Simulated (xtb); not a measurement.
# GFN1-xTB run of C2H6ClFGa− (SMILES [CH3][GaH-]([F])[CH2]Cl)

What is the energy change on altering one bond length of C2H6ClFGa− at GFN1-xTB? 

Program for the calculation: xtb 6.7.1.

1 further run of the same task is left out (set aside as unsound or not needed).

**1. The structure to begin with**

C2H6ClFGa− has 11 atoms, charge -1, and is taken as a singlet. SMILES: `[CH3][GaH-]([F])[CH2]Cl`. The shape comes from GFN2-xTB, which is rough for such elements, and wasn't checked as a minimum. This is one conformer, not always the lowest.

Bond lengths: C1–Ga2 2.036 Å, Ga2–F3 1.812 Å, Ga2–C4 2.061 Å, C4–Cl5 1.794 Å, C1–H6 1.096 Å, C1–H7 1.097 Å, C1–H8 1.095 Å, Ga2–H9 1.568 Å, C4–H10 1.096 Å, C4–H11 1.095 Å. Some angles: C1–Ga2–F3 109.4°, C1–Ga2–C4 111.9°, F3–Ga2–C4 105.1°, Ga2–C4–Cl5 95.3°, C1–Ga2–H9 117.0°, F3–Ga2–H9 104.5°, C4–Ga2–H9 108.1°, Ga2–C1–H6 112.3°, Ga2–C1–H7 110.9°, Ga2–C1–H8 113.5°.

**2. Energy and gradient at GFN1-xTB**

File .CHRG:

```
-1
```

File .UHF:

```
0
```

File geom.xyz:

```xyz
11
C2H6ClFGa
C     -1.556010     0.478480     0.589820
Ga     0.427710     0.665830     0.169040
F      1.340580     0.979380     1.702540
C      1.223650    -1.080680    -0.581450
Cl     0.364410    -0.992380    -2.153840
H     -1.932680     1.308600     1.198520
H     -1.749860    -0.437320     1.162490
H     -2.189460     0.431910    -0.301880
H      0.846240     1.838840    -0.782810
H      0.940610    -2.050770    -0.158280
H      2.284820    -1.141890    -0.844150
```

The run is started by

```sh
$ xtb geom.xyz --gfn1 --grad --json --parallel 1 | tee xtb.out
```

Log:

```text
* xtb version 6.7.1
   ID    Z sym.   atoms
    1    6 C      1, 4
    2   31 Ga     2
    3    9 F      3
    4   17 Cl     5
    5    1 H      6-11

           -------------------------------------------------
          |                Calculation Setup                |
           -------------------------------------------------

          program call               : xtb geom.xyz --gfn1 --grad --json --parallel 1
          coordinate file            : geom.xyz
          omp threads                :                     1

molecular fragmentation (1/2 indicates fragments):
11111111211
# atoms in fragment 1/2:    10     1
 fragment masses (1/2) :      153.24        1.01
CMA distance (Bohr)    :   3.503
constraining FC (au)   :  0.0500
########################################################################
[WARNING] Please study the warnings concerning your input carefully
-1- prog_main_parseArguments: The use of '--gfn1' is discouraged, please use '--gfn 1' next time
########################################################################

           -------------------------------------------------
          |                 G F N 1 - x T B                 |
           -------------------------------------------------

      * Hamiltonian:
        H0-scaling (s, p, d)           1.850000    2.250000    2.000000
        zeta-weighting                 0.000000
      * Dispersion:
        s8                             2.400000
        a1                             0.630000
        a2                             5.000000
        s9                             0.000000
      * Repulsion:
        kExp                           1.500000
        rExp                           1.000000
      * Coulomb:
        alpha                          2.000000
        third order                    atomic
        anisotropic                    false
      * Halogen bond correction:
        rad-scale                      1.300000
        damping                        0.440000

          ...................................................
          :                      SETUP                      :
          :.................................................:
          :  # basis functions                  44          :
          :  # atomic orbitals                  42          :
          :  # shells                           24          :
          :  # electrons                        32          :
          :  # halogen bonds                     0          :
          :  max. iterations                   250          :
          :  Hamiltonian                  GFN1-xTB          :
          :  restarted?                      false          :
          :  GBSA solvation                  false          :
          :  PC potential                    false          :
          :  electronic temp.          300.0000000     K    :
          :  accuracy                    1.0000000          :
          :  -> integral cutoff          0.2500000E+02      :
          :  -> integral neglect         0.1000000E-07      :
          :  -> SCF convergence          0.1000000E-05 Eh   :
          :  -> wf. convergence          0.2000000E-04 e    :
          :  Broyden damping             0.4000000          :
          :  net charge                         -1          :
          :  unpaired electrons                  0          :
          ...................................................

 iter      E             dE          RMSdq      gap      omega  full diag
   1    -18.5306983 -0.185307E+02  0.690E+00    5.52       0.0  T
   2    -18.5605606 -0.298623E-01  0.421E+00    5.42       1.0  T
   3    -18.5610082 -0.447619E-03  0.652E-01    5.37       1.0  T
   4    -18.5614034 -0.395277E-03  0.589E-02    5.34       1.0  T
   5    -18.5614134 -0.999896E-05  0.153E-02    5.34       2.0  T
   6    -18.5614141 -0.640357E-06  0.209E-03    5.35      14.4  T
   7    -18.5614141 -0.222033E-07  0.754E-04    5.35      40.0  T
   8    -18.5614141 -0.164017E-08  0.152E-04    5.35     198.0  T
   9    -18.5614141 -0.223430E-10  0.474E-05    5.35     636.5  T

   *** convergence criteria satisfied after 9 iterations ***

         #    Occupation            Energy/Eh            Energy/eV
      -------------------------------------------------------------
         1        2.0000           -0.7430388             -20.2191
       ...           ...                  ...                  ...
        10        2.0000           -0.3192321              -8.6867
        11        2.0000           -0.2953587              -8.0371
        12        2.0000           -0.2830826              -7.7031
        13        2.0000           -0.2796834              -7.6106
        14        2.0000           -0.2660791              -7.2404
        15        2.0000           -0.2384415              -6.4883
        16        2.0000           -0.2273571              -6.1867 (HOMO)
        17                         -0.0308266              -0.8388 (LUMO)
        18                          0.0282385               0.7684
        19                          0.0564923               1.5372
        20                          0.0624446               1.6992
        21                          0.0764969               2.0816
       ...                                ...                  ...
        42                          1.0309505              28.0536
      -------------------------------------------------------------
                  HL-Gap            0.1965305 Eh            5.3479 eV
             Fermi-level           -0.1290918 Eh           -3.5128 eV

 SCC (total)                   0 d,  0 h,  0 min,  0.009 sec
 SCC setup                      ...        0 min,  0.000 sec (  0.932%)
 Dispersion                     ...        0 min,  0.000 sec (  0.505%)
 classical contributions        ...        0 min,  0.000 sec (  0.199%)
 integral evaluation            ...        0 min,  0.002 sec ( 24.653%)
 iterations                     ...        0 min,  0.003 sec ( 29.830%)
 molecular gradient             ...        0 min,  0.004 sec ( 42.621%)
 printout                       ...        0 min,  0.000 sec (  1.116%)

         :::::::::::::::::::::::::::::::::::::::::::::::::::::
         ::                     SUMMARY                     ::
         :::::::::::::::::::::::::::::::::::::::::::::::::::::
         :: total energy             -18.461777208231 Eh    ::
         :: gradient norm              0.028315296849 Eh/a0 ::
         :: HOMO-LUMO gap              5.347867299177 eV    ::
         ::.................................................::
         :: SCC energy               -18.561414112020 Eh    ::
         :: -> electrostatic           0.131652502708 Eh    ::
         :: repulsion energy           0.103215130142 Eh    ::
         :: dispersion energy         -0.003578226353 Eh    ::
         :: halogen bond corr.         0.000000000000 Eh    ::
         :: add. restraining           0.000000000000 Eh    ::
         :: total charge              -1.000000000000 e     ::
         :::::::::::::::::::::::::::::::::::::::::::::::::::::

           -------------------------------------------------
          |                Property Printout                |
           -------------------------------------------------

    * Orbital Energies and Occupations

         #    Occupation            Energy/Eh            Energy/eV
      -------------------------------------------------------------
         1        2.0000           -0.7430388             -20.2191
       ...           ...                  ...                  ...
         4        2.0000           -0.4397332             -11.9658
         5        2.0000           -0.3749053             -10.2017
         6        2.0000           -0.3678934             -10.0109
         7        2.0000           -0.3504614              -9.5365
         8        2.0000           -0.3351144              -9.1189
         9        2.0000           -0.3337863              -9.0828
        10        2.0000           -0.3192321              -8.6867
        11        2.0000           -0.2953587              -8.0371
        12        2.0000           -0.2830826              -7.7031
        13        2.0000           -0.2796834              -7.6106
        14        2.0000           -0.2660791              -7.2404
        15        2.0000           -0.2384415              -6.4883
        16        2.0000           -0.2273571              -6.1867 (HOMO)
        17                         -0.0308266              -0.8388 (LUMO)
        18                          0.0282385               0.7684
        19                          0.0564923               1.5372
        20                          0.0624446               1.6992
        21                          0.0764969               2.0816
        22                          0.0852561               2.3199
        23                          0.0959178               2.6101
        24                          0.1250005               3.4014
        25                          0.1273198               3.4645
        26                          0.1304007               3.5484
        27                          0.1390599               3.7840
       ...                                ...                  ...
        42                          1.0309505              28.0536
      -------------------------------------------------------------
                  HL-Gap            0.1965305 Eh            5.3479 eV
             Fermi-level           -0.1290918 Eh           -3.5128 eV

  Mulliken/CM5 charges         n(s)   n(p)   n(d)
     1C    -0.22087 -0.35655   1.003  3.218  0.000
     2Ga    0.17789  0.10664   1.180  1.351  0.291
     3F    -0.47322 -0.48740   1.797  5.676  0.000
     4C    -0.05366 -0.14319   1.063  2.990  0.000
     5Cl   -0.24408 -0.25148   1.929  5.321 -0.005
     6H     0.00264  0.05360   0.997  0.000  0.000
     7H     0.00285  0.05396   0.997  0.000  0.000
     8H    -0.00201  0.04911   1.002  0.000  0.000
     9H    -0.17265 -0.11605   1.173  0.000  0.000
    10H    -0.00993  0.04415   1.010  0.000  0.000
    11H    -0.00695  0.04720   1.007  0.000  0.000

Wiberg/Mayer (AO) data.
largest (>0.10) Wiberg bond orders for each atom

 ---------------------------------------------------------------------------
     #   Z sym  total        # sym  WBO       # sym  WBO       # sym  WBO
 ---------------------------------------------------------------------------
     1   6 C    3.888 --     8 H    0.964     6 H    0.964     7 H    0.960
                             2 Ga   0.859
     2  31 Ga   3.544 --     1 C    0.859     9 H    0.851     3 F    0.820
                             4 C    0.715     5 Cl   0.176
     3   9 F    0.932 --     2 Ga   0.820
     4   6 C    3.674 --    11 H    0.985    10 H    0.985     5 Cl   0.870
                             2 Ga   0.715
     5  17 Cl   1.083 --     4 C    0.870     2 Ga   0.176
     6   1 H    1.006 --     1 C    0.964
     7   1 H    1.005 --     1 C    0.960
     8   1 H    1.008 --     1 C    0.964
     9   1 H    0.977 --     2 Ga   0.851
    10   1 H    1.018 --     4 C    0.985
    11   1 H    1.019 --     4 C    0.985
 ---------------------------------------------------------------------------

Topologies differ in total number of bonds
Writing topology from bond orders to xtbtopo.mol

 dipole moment from electron density (au)
     X       Y       Z
  -1.2057  -1.2676  -0.2779  total (Debye):    4.502

           -------------------------------------------------
          | TOTAL ENERGY              -18.461777208231 Eh   |
          | GRADIENT NORM               0.028315296849 Eh/α |
          | HOMO-LUMO GAP               5.347867299177 eV   |
           -------------------------------------------------

------------------------------------------------------------------------
------------------------------------------------------------------------
 total:
 * wall-time:     0 d,  0 h,  0 min,  0.015 sec
 *  cpu-time:     0 d,  0 h,  0 min,  0.015 sec
 * ratio c/w:     1.000 speedup
 SCF:
 * wall-time:     0 d,  0 h,  0 min,  0.009 sec
 *  cpu-time:     0 d,  0 h,  0 min,  0.009 sec
 * ratio c/w:     1.000 speedup
```

Standard error:

```text
normal termination of xtb
```

It took 0.038 s on 1 thread of AMD EPYC 9R45 (Zen 5), shared host.

[end of part 1 of 2]
